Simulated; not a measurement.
**Es³⁺ in [Rn] 5f8 6f2: an all-electron calculation**

Wanted: eigenvalues, radial structure and energy terms of the einsteinium ion Es3+.

Method: scalar-relativistic Kohn-Sham, exchange-only r2SCAN, spin-polarised, spherical densities, finite nucleus; open shells are filled with parallel spins first. Code: a radial shooting solver on a logarithmic mesh, Libxc functionals.

### Step 1. The system

```
element            : einsteinium (Z = 99)
charge             : +3
electrons          : 96
configuration      : [Rn] 5f8 6f2
nuclear rms radius : 5.8505 fm
```

Outer shells as boxes (Hund's rule):

Es³⁺
```
[Rn] core
5f [↑↓][↑ ][↑ ][↑ ][↑ ][↑ ][↑ ]
6f [↑ ][↑ ][  ][  ][  ][  ][  ]
```

In the logs a row gives level, spin channel, occupation and eigenvalue; Etot, Ekin, Encl (electron-nucleus), Eh (Hartree) and Exc are energies, all in hartree; err is the last residual, it the number of iterations.

### Step 2. The calculation

The run's settings:

```text
Z 99
configuration [Rn] 5f8 6f2
relativity scalar-relativistic
functional r2scan,
spin polarised
nucleus finite rms 5.8505 fm
c 137.035999084
```

Run with:

```
$ python run_ks.py task.json out
```

The same process makes all the runs of this session.

Log:

```text
1s      1   1.0000       -5115.08950299
2s      1   1.0000        -987.36800344
2p      1   3.0000        -797.61673646
3s      1   1.0000        -257.09143234
3p      1   3.0000        -205.14351260
3d      1   5.0000        -164.92970526
4s      1   1.0000         -69.95167506
4p      1   3.0000         -52.97458754
4d      1   5.0000         -37.57116420
4f      1   7.0000         -21.93010990
5s      1   1.0000         -17.54964401
5p      1   3.0000         -12.17021562
5d      1   5.0000          -6.89294080
5f      1   7.0000          -1.98351538
6s      1   1.0000          -3.90114059
6p      1   3.0000          -2.48892431
6f      1   2.0000          -0.46199001
1s      2   1.0000       -5115.08977657
2s      2   1.0000        -987.36809512
2p      2   3.0000        -797.61635550
3s      2   1.0000        -257.03987414
3p      2   3.0000        -205.08853394
3d      2   5.0000        -164.88762463
4s      2   1.0000         -69.92779820
4p      2   3.0000         -52.95977830
4d      2   5.0000         -37.55166892
4f      2   7.0000         -21.88700473
5s      2   1.0000         -17.39962429
5p      2   3.0000         -11.96622435
5d      2   5.0000          -6.65414570
5f      2   1.0000          -1.75273320
6s      2   1.0000          -3.72750062
6p      2   3.0000          -2.37212914
6f      2   0.0000          -0.33326585
Etot -33788.6554703026
Ekin 41072.3497152358
Encl -86595.65942638212
Eh 12266.730074929366
Exc -532.0758340856513
err 1.6969651332443475e-06
it 11
```

Residual by iteration: 2.3e+01, 1.1e+01, 1.6e+00, 4.3e-01, 1.1e-01, 3.6e-02, 3.1e-03, 5.9e-04, 5.8e-05, 1.7e-06, 1.7e-06.

### Step 3. Orbitals and density

Sizes of the orbitals, from the radial functions (bohr):

```csv
level,occupation,energy (eV),<r>,outermost maximum (interpolated),90 % within,nodes
1s down,1,-139189,0.01220,0.00706,0.0228,0
1s up,1,-139189,0.01220,0.00706,0.0228,0
2s down,1,-26868,0.05114,0.0430,0.0802,1
2s up,1,-26868,0.05114,0.0430,0.0802,1
2p up,3,-21704,0.04873,0.0376,0.0799,0
2p down,3,-21704,0.04873,0.0376,0.0799,0
3s up,1,-6995.8,0.1321,0.122,0.194,2
3s down,1,-6994.4,0.1321,0.122,0.194,2
3p up,3,-5582.2,0.1381,0.127,0.207,1
3p down,3,-5580.7,0.1381,0.127,0.207,1
3d up,5,-4488.0,0.1263,0.104,0.195,0
3d down,5,-4486.8,0.1263,0.104,0.195,0
4s up,1,-1903.5,0.2839,0.271,0.405,3
4s down,1,-1902.8,0.2840,0.271,0.406,3
4p up,3,-1441.5,0.3088,0.293,0.445,2
4p down,3,-1441.1,0.3089,0.293,0.445,2
4d up,5,-1022.4,0.3195,0.296,0.471,1
4d down,5,-1021.8,0.3195,0.296,0.471,1
4f up,7,-596.75,0.3101,0.254,0.476,0
4f down,7,-595.58,0.3100,0.254,0.476,0
5s up,1,-477.55,0.5806,0.555,0.817,4
5s down,1,-473.47,0.5782,0.554,0.814,4
5p up,3,-331.17,0.6556,0.620,0.929,3
5p down,3,-325.62,0.6528,0.618,0.926,3
5d up,5,-187.57,0.7531,0.690,1.09,2
5d down,5,-181.07,0.7512,0.687,1.09,2
6s up,1,-106.16,1.229,1.15,1.73,5
6s down,1,-101.43,1.249,1.15,1.77,5
6p up,3,-67.727,1.483,1.36,2.11,4
6p down,3,-64.549,1.507,1.37,2.14,4
5f up,7,-53.974,1.013,0.825,1.56,1
5f down,1,-47.694,1.032,0.825,1.61,1
6f up,2,-12.571,4.012,3.53,5.85,2
```

The radial density on a logarithmic grid:

```csv
r (bohr),4πr²ρ (e/bohr)
0.000509,14.01
0.000822,25.85
0.00134,46.00
0.00216,75.76
0.00353,113.0
0.00570,142.1
0.00921,143.2
0.0150,127.5
0.0242,158.4
0.0392,198.9
0.0638,158.4
0.103,193.8
0.168,129.5
0.272,143.9
0.439,59.15
0.715,43.78
1.16,18.26
1.87,4.810
3.04,0.7139
4.92,0.3913
8.01,0.02156
```

Electron localisation function: r (bohr), ELF and a bar.

```
 0.000509  1.00 ##############################
 0.000822  1.00 ##############################
  0.00134  1.00 ##############################
  0.00216  1.00 ##############################
  0.00353  1.00 ##############################
  0.00570  0.98 #############################
  0.00921  0.82 #########################
   0.0150  0.37 ###########
   0.0242  0.52 ################
   0.0392  0.74 ######################
   0.0638  0.36 ###########
    0.103  0.68 ####################
    0.168  0.34 ##########
    0.272  0.71 #####################
    0.439  0.30 #########
    0.715  0.63 ###################
     1.16  0.47 ##############
     1.87  0.44 #############
     3.04  0.03 #
     4.92  0.05 #
     8.01  0.00
```

Slater integrals of the outer shells (eV):

```
integral  shells  value
      F0  6f, 6f  6.113
      F2  6f, 6f  3.348
      F4  6f, 6f  2.245
      F6  6f, 6f  1.665
      F0  6f, 5f  7.829
      F2  6f, 5f  1.157
      F4  6f, 5f  0.432
      F6  6f, 5f  0.254
      G0  6f, 5f  0.261
      G2  6f, 5f  0.298
```

X-ray form factor f at sin θ/λ (1/Å): 0.05: 94.66, 0.15: 87.67, 0.25: 79.17, 0.4: 66.57, 0.6: 54.11, 1: 38.73, 1.5: 27.42.

### Step 4. What came out

```
                        quantity                   value
                    total energy     -33788.6555 hartree
exchange-correlation share of it                  1.57 %
                            −T/E                  1.2156
          highest occupied level       6f up, -12.571 eV
    most extended occupied level  6f up, <r> = 4.01 bohr
 radius at density 0.001 e/bohr³               5.16 bohr
    maxima of the radial density                       4
```

6 principal shells are occupied and 4 maxima appear in the radial density; where shells overlap, one shows as a shoulder or not at all. −T/E is 1.216: with relativity the kinetic term as defined here no longer equals −E. This is not the tabulated ground configuration, so its levels and sizes aren't those of the ground state, and no measured value stands beside it.

The run behind this took 0.39 s of wall time on one thread (processor not recorded).
